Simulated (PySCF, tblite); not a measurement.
# C4H8BrFSi: geometry, infrared bands and NMR shifts

What infrared bands and NMR shifts should C4H8BrFSi (`F[Si@@H]1CC[C@H](Br)C1`) show?

The runs use tblite 0.8.0 and PySCF 2.14.0, with density-fitted response routines of our own; the level of theory stands in each step. All values are computed, except where a source is named. Atoms count from 0, in the outputs and in this text.

## 1. The molecule as given

15 atoms, charge 0, multiplicity 1; geometry from: force field or distance geometry start.

Bonds of the start (Å): F0–Si1 1.66, Si1–C2 1.88, C2–C3 1.51, C3–C4 1.54, C4–Br5 1.90, C4–C6 1.52, C6–Si1 1.89, Si1–H7 1.48, C2–H8 1.10, C2–H9 1.10, C3–H10 1.09, C3–H11 1.11, C4–H12 1.12, C6–H13 1.10, C6–H14 1.10.

## 2. Optimising the geometry with GFN2-xTB

The job: settings as JSON, then the geometry in Å.

```
{"job": {"kind": "relax", "xc": "GFN2-xTB", "basis": "xTB"}, "charge": 0, "multiplicity": 1}
F     -2.557900    -0.552800    -1.083700
Si    -1.486600    -0.158100     0.115300
C     -0.442300     1.357200    -0.275700
C      0.875200     0.669100    -0.565000
C      1.037600    -0.362000     0.567700
Br     2.781300    -1.107200     0.682100
C     -0.033600    -1.367200     0.164800
H     -2.087100    -0.050200     1.461500
H     -0.343800     1.971400     0.629500
H     -0.830500     1.899700    -1.155300
H      1.717200     1.359000    -0.630100
H      0.706500     0.080200    -1.495400
H      0.680300     0.146100     1.502800
H      0.154800    -1.725700    -0.856400
H     -0.175500    -2.151400     0.916100
```

Run with:

```console
> OMP_NUM_THREADS=1 python probes_run.py task.json out
```

This one command runs all jobs of the session in turn.

The log of the run:

```text
step      E/eV     max force
  0    -632.11793    1.762
  1    -632.26691    0.931
  2    -632.39641    0.672
  3    -632.44746    0.664
  4    -632.50253    0.595
  5    -632.53356    0.437
  6    -632.56228    0.348
  7    -632.58013    0.398
  8    -632.59814    0.393
  9    -632.61993    0.347
 10    -632.64653    0.418
 11    -632.67060    0.306
 12    -632.68603    0.360
 13    -632.69600    0.336
 14    -632.70661    0.315
 15    -632.71715    0.263
 16    -632.72587    0.278
 17    -632.73275    0.233
 18    -632.73834    0.201
 19    -632.74340    0.197
 20    -632.74831    0.195
 21    -632.75356    0.197
 22    -632.75973    0.194
 23    -632.76609    0.206
 24    -632.77060    0.140
 25    -632.77255    0.070
 26    -632.77334    0.069
 27    -632.77401    0.066
 28    -632.77470    0.069
 29    -632.77526    0.059
 30    -632.77562    0.038
 31    -632.77587    0.038
 32    -632.77609    0.034
 33    -632.77629    0.034
 34    -632.77645    0.026
 35    -632.77656    0.026
 36    -632.77667    0.029
 37    -632.77681    0.028
 38    -632.77697    0.029
 39    -632.77710    0.033
 40    -632.77720    0.033
 41    -632.77729    0.030
 42    -632.77742    0.029
 43    -632.77759    0.031
 44    -632.77776    0.033
 45    -632.77791    0.033
 46    -632.77809    0.037
 47    -632.77832    0.046
 48    -632.77859    0.038
 49    -632.77882    0.033
 50    -632.77900    0.037
 51    -632.77918    0.036
 52    -632.77942    0.044
 53    -632.77965    0.037
 54    -632.77980    0.027
 55    -632.77989    0.025
 56    -632.77997    0.022
 57    -632.78008    0.029
 58    -632.78021    0.032
 59    -632.78032    0.023
 60    -632.78040    0.022
 61    -632.78047    0.019
 62    -632.78054    0.021
 63    -632.78060    0.019
 64    -632.78065    0.016
 65    -632.78070    0.016
 66    -632.78073    0.015
 67    -632.78075    0.009
```

Relaxation path: (not every step is listed)

| step | energy from step 0 (eV) | largest force (eV/Å) |
| --- | --- | --- |
| 0 | 0.0000 | 1.7619 |
| 1 | -0.1490 | 0.9306 |
| 2 | -0.2785 | 0.6720 |
| 3 | -0.3295 | 0.6637 |
| 4 | -0.3846 | 0.5947 |
| 5 | -0.4156 | 0.4374 |
| 6 | -0.4443 | 0.3483 |
| 7 | -0.4622 | 0.3980 |
| 8 | -0.4802 | 0.3926 |
| 13 | -0.5781 | 0.3360 |
| 18 | -0.6204 | 0.2012 |
| 23 | -0.6482 | 0.2062 |
| 28 | -0.6568 | 0.0687 |
| 33 | -0.6584 | 0.0341 |
| 38 | -0.6590 | 0.0286 |
| 43 | -0.6597 | 0.0310 |
| 48 | -0.6607 | 0.0377 |
| 53 | -0.6617 | 0.0371 |
| 58 | -0.6623 | 0.0322 |
| 62 | -0.6626 | 0.0206 |
| 63 | -0.6627 | 0.0189 |
| 64 | -0.6627 | 0.0164 |
| 65 | -0.6628 | 0.0160 |
| 66 | -0.6628 | 0.0146 |
| 67 | -0.6628 | 0.0095 |

Close pairs (by a distance rule), those that changed most:

| bond | before (Å) | after (Å) | change (Å) |
| --- | --- | --- | --- |
| C4–Br5 | 1.900 | 1.975 | +0.075 |
| F0–Si1 | 1.656 | 1.616 | -0.040 |
| C4–H12 | 1.123 | 1.092 | -0.030 |
| Si1–H7 | 1.478 | 1.450 | -0.028 |
| Si1–C2 | 1.881 | 1.903 | +0.022 |
| C3–H11 | 1.114 | 1.092 | -0.022 |
| C2–C3 | 1.514 | 1.535 | +0.021 |
| C3–C4 | 1.540 | 1.522 | -0.018 |

The next job starts from the end point, and lists it.

## 3. Vibrational analysis with GFN2-xTB

The job: settings as JSON, then the geometry in Å.

```
{"job": {"kind": "ir", "xc": "GFN2-xTB", "basis": "xTB"}, "charge": 0, "multiplicity": 1}
F     -2.467411    -0.627637    -1.150781
Si    -1.583845    -0.169212     0.121620
C     -0.496449     1.338062    -0.287028
C      0.905135     0.753729    -0.512931
C      1.078330    -0.392258     0.473373
Br     2.796737    -1.314853     0.165665
C     -0.100423    -1.342541     0.342799
H     -2.524938    -0.057372     1.219013
H     -0.470194     2.041520     0.545347
H     -0.821114     1.898235    -1.161594
H      1.685787     1.505535    -0.384359
H      0.980615     0.360456    -1.529313
H      1.150255    -0.006818     1.492728
H      0.018869    -1.959944    -0.550165
H     -0.155769    -2.018911     1.193714
```

The log of the run:

```text
mode    cm-1     km/mol
  1      64.9      3.56
  2     132.2      5.67
  3     180.5      6.88
  4     212.1      5.23
  5     222.6      7.77
  6     253.2      4.72
  7     404.3     11.67
  8     435.4     19.33
  9     569.4    106.75
 10     623.3     63.01
 11     663.0     31.65
 12     695.9     35.37
 13     741.9     30.43
 14     779.5     50.35
 15     803.4     98.52
 16     842.8    297.86
 17     917.2      4.23
 18     942.6      5.03
 19    1029.3      7.08
 20    1059.4     13.68
 21    1102.3     52.39
 22    1154.5      1.66
 23    1184.5      7.81
 24    1221.2     23.93
 25    1243.9     62.36
 26    1276.1      2.40
 27    1292.8     24.98
 28    1326.8      7.80
 29    1469.1      1.21
 30    1473.2      7.58
 31    1495.9      0.81
 32    2379.2    294.10
 33    2951.8     10.03
 34    2973.7      6.07
 35    2977.1     17.03
 36    2989.7     37.09
 37    2993.8     47.79
 38    3015.0      2.98
 39    3018.5     20.45
```

The strongest bands and the atoms that carry them (share of the mass-weighted mode):

| cm⁻¹ | km/mol | atoms |
| --- | --- | --- |
| 569 | 106.8 | H7 85 % |
| 623 | 63.0 | H7 66 % |
| 780 | 50.4 | C6 31 %, H13 31 %, Si1 12 % |
| 803 | 98.5 | C2 25 %, Si1 20 %, H9 19 % |
| 843 | 297.9 | Si1 41 %, F0 30 % |
| 1102 | 52.4 | C4 25 %, C3 19 %, C6 16 %, C2 14 % |
| 1244 | 62.4 | H12 46 %, H13 17 % |
| 2379 | 294.1 | H7 97 % |

## 4. NMR shieldings: PBE0/pcSseg-1

Same as in step 3 but for these lines:

```diff
@@ -1,2 +1,2 @@
-{"job": {"kind": "ir", "xc": "GFN2-xTB", "basis": "xTB"}, "charge": 0, "multiplicity": 1}
+{"job": {"kind": "nmr", "xc": "PBE0", "basis": "pcSseg-1"}, "charge": 0, "multiplicity": 1}
 F     -2.467411    -0.627637    -1.150781
```

Level: GIAO PBE0/pcSseg-1 NMR shielding, non-relativistic, gas phase.

The log of the run:

```text
coarse grid: 59544 points
cycle   1  E = -3119.7126094413  dE = -5.215e-01  |g| = 9.024e-01  |ddm| = 3.560e+00
cycle   2  E = -3119.6651247657  dE =  4.748e-02  |g| = 9.140e-01  |ddm| = 1.138e+00
cycle   3  E = -3119.7862506684  dE = -1.211e-01  |g| = 2.184e-01  |ddm| = 8.019e-01
cycle   4  E = -3119.7924729080  dE = -6.222e-03  |g| = 4.851e-02  |ddm| = 1.564e-01
cycle   5  E = -3119.7928524785  dE = -3.796e-04  |g| = 1.343e-02  |ddm| = 4.489e-02
cycle   6  E = -3119.7928955775  dE = -4.310e-05  |g| = 2.507e-03  |ddm| = 1.507e-02
cycle   7  E = -3119.7928968887  dE = -1.311e-06  |g| = 1.273e-03  |ddm| = 3.695e-03
final grid: 124416 points
cycle   8  E = -3119.7928738799  dE =  4.316e-07  |g| = 1.939e-03  |ddm| = 3.554e-03
cycle   9  E = -3119.7928724783  dE =  1.402e-06  |g| = 3.055e-03  |ddm| = 4.487e-03
cycle  10  E = -3119.7928747954  dE = -2.317e-06  |g| = 1.276e-04  |ddm| = 2.836e-03
cycle  11  E = -3119.7928747991  dE = -3.778e-09  |g| = 1.512e-05  |ddm| = 1.166e-04
cycle  12  E = -3119.7928747992  dE = -2.547e-11  |g| = 6.789e-06  |ddm| = 1.831e-05
converged SCF energy = -3119.7928747992

GIAO shielding tensors (ppm)
atom      isotropic    diamagn.    paramagn.     s11        s22        s33       span
  0 F      373.017     466.557     -93.540    362.331    371.334    385.385     23.054
  1 Si     314.896     876.624    -561.729    269.064    319.682    355.941     86.877
  2 C      170.382     254.227     -83.844    160.730    172.137    178.280     17.551
  3 C      145.440     248.047    -102.607    118.571    146.424    171.325     52.753
  4 C      122.731     246.157    -123.426     80.693    121.748    165.751     85.058
  5 Br    2072.674    3121.942   -1049.267   1547.827   1683.657   2986.539   1438.712
  6 C      156.246     253.783     -97.537    130.246    157.127    181.365     51.119
  7 H       26.295      27.970      -1.676     22.517     24.404     31.963      9.446
  8 H       31.090      30.636       0.454     25.892     28.725     38.653     12.761
  9 H       30.474      29.730       0.745     25.828     27.492     38.103     12.275
 10 H       29.198      30.356      -1.158     23.176     29.719     34.699     11.523
 11 H       29.720      31.015      -1.295     24.688     30.900     33.574      8.886
 12 H       28.086      30.801      -2.715     22.783     28.962     32.514      9.731
 13 H       30.316      30.456      -0.140     25.353     30.417     35.179      9.826
 14 H       29.814      29.845      -0.031     25.155     28.669     35.618     10.463
```

Wall time 2.1 min (1 thread of Intel Xeon at 2.50GHz, shared host); peak memory 0.98 GiB.

Shifts follow as δ = σ(reference) − σ, with reference shieldings (ppm) from runs at the same level and on the same kind of geometry: ¹H TMS 31.72, ¹³C TMS 186.9, ²⁹Si TMS 349.2, ¹⁹F CFCl3 170.9, ⁷⁹Br HBr 2622. The references are single molecules in the gas phase, so shifts against H2O, NH3, PH3, H3PO4 or CFCl3 are not on the usual liquid scales and can be off by tens of ppm.

| atoms | environment | σ (ppm) | δ (ppm) | δ scaled to CDCl3 |
| --- | --- | --- | --- | --- |
| C4 | sp3 CH bonded to Br | 122.7 | 64.2 | 45.9 |
| C3 | sp3 CH2 in a ring | 145.4 | 41.5 | 38.6 |
| C6 | sp3 CH2 bonded to Si | 156.2 | 30.7 | 28.0 |
| C2 | sp3 CH2 bonded to Si | 170.4 | 16.5 | 14.2 |
| H7 | hydrogen on a silicon bonded to 2 C, F, in a 5-membered ring | 26.29 | 5.42 | – |
| H12 | hydrogen on an sp3 CH bonded to Br | 28.09 | 3.63 | 3.53 |
| H10 | hydrogen on an sp3 CH2 in a ring | 29.20 | 2.52 | 2.48 |
| H11 | hydrogen on an sp3 CH2 in a ring | 29.72 | 2.00 | 1.99 |
| H14 | hydrogen on an sp3 CH2 bonded to Si | 29.81 | 1.90 | 1.90 |
| H13 | hydrogen on an sp3 CH2 bonded to Si | 30.32 | 1.40 | 1.43 |
| H9 | hydrogen on an sp3 CH2 bonded to Si | 30.47 | 1.24 | 1.28 |
| H8 | hydrogen on an sp3 CH2 bonded to Si | 31.09 | 0.63 | 0.70 |
| F0 | fluorine bonded to Si | 373.0 | -202.1 | – |
| Si1 | silicon bonded to 2 C, F, H, in a 5-membered ring | 314.9 | 34.3 | – |
| Br5 | bromine bonded to C | 2073 | 549 | – |

The scaled column applies a straight-line fit of computed shieldings to shifts measured in CDCl3, with any fitted terms for Cl, Br or S neighbours, and one for carbons that bear F (root-mean-square error 0.16 ppm for H, 1.9 ppm for C).

Charges from the same density, by scheme (e):

| atoms | Mulliken | IAO | Hirshfeld | ESP fit |
| --- | --- | --- | --- | --- |
| F0 | -0.42 | -0.53 | -0.21 | -0.32 |
| Si1 | 1.08 | 1.21 | 0.46 | 0.69 |
| C2 | -0.56 | -0.58 | -0.16 | -0.23 |
| C3 | -0.15 | -0.25 | -0.08 | 0.02 |
| C4 | -0.29 | -0.12 | 0.00 | -0.33 |
| Br5 | -0.14 | -0.10 | -0.07 | -0.12 |
| C6 | -0.47 | -0.57 | -0.17 | -0.34 |

Mayer bond orders: F0–Si1 0.94, Si1–C2 0.89, C2–C3 1.02, C3–C4 0.96, C4–Br5 1.01, C4–C6 0.99, C6–Si1 0.88.

Ring of atoms Si1, C2, C3, C4, C6: NICS(0) -4.3, NICS(1) -3.9, NICS(1)zz -1.1 ppm (means of both faces; NICS(1) differs between them: -5.1 and -2.6).

## 5. What came out

```
                                 quantity                                               value
strongest single infrared mode (GFN2-xTB)                                843 cm⁻¹, 298 km/mol
             zero-point energy (GFN2-xTB)                                       70.2 kcal/mol
   ¹³C shifts against TMS (PBE0/pcSseg-1)                          64.2, 41.5, 30.7, 16.5 ppm
    ¹H shifts against TMS (PBE0/pcSseg-1)  5.42, 3.63, 2.52, 2.00, 1.90, 1.40, 1.24, 0.63 ppm
 ¹⁹F shifts against CFCl3 (PBE0/pcSseg-1)                                          -202.1 ppm
  ²⁹Si shifts against TMS (PBE0/pcSseg-1)                                            34.3 ppm
  ⁷⁹Br shifts against HBr (PBE0/pcSseg-1)                                             549 ppm
```

**Reading.** Over 67 steps the energy fell by 0.663 eV; of the close pairs, C4–Br5 changed most, 1.900 to 1.975 Å. All 39 modes are real, so the xTB geometry is a minimum. The strongest single mode, at 843 cm⁻¹, moves mainly Si1 and F0. Unscaled tight-binding wavenumbers are off by several per cent, some by more. Its intensities can rank the bands wrongly. C4 stands next to heavy halogen, whose spin-orbit shielding this run leaves out, so the computed shift lies too far downfield, most of all for carbon beside Br or I. At PBE0/pcSseg-1: The widest tensor belongs to Br5: span 1439 ppm, with a paramagnetic part of -1049 ppm. Spin-orbit coupling is left out, which matters for shieldings and couplings at and beside the heavy atoms.
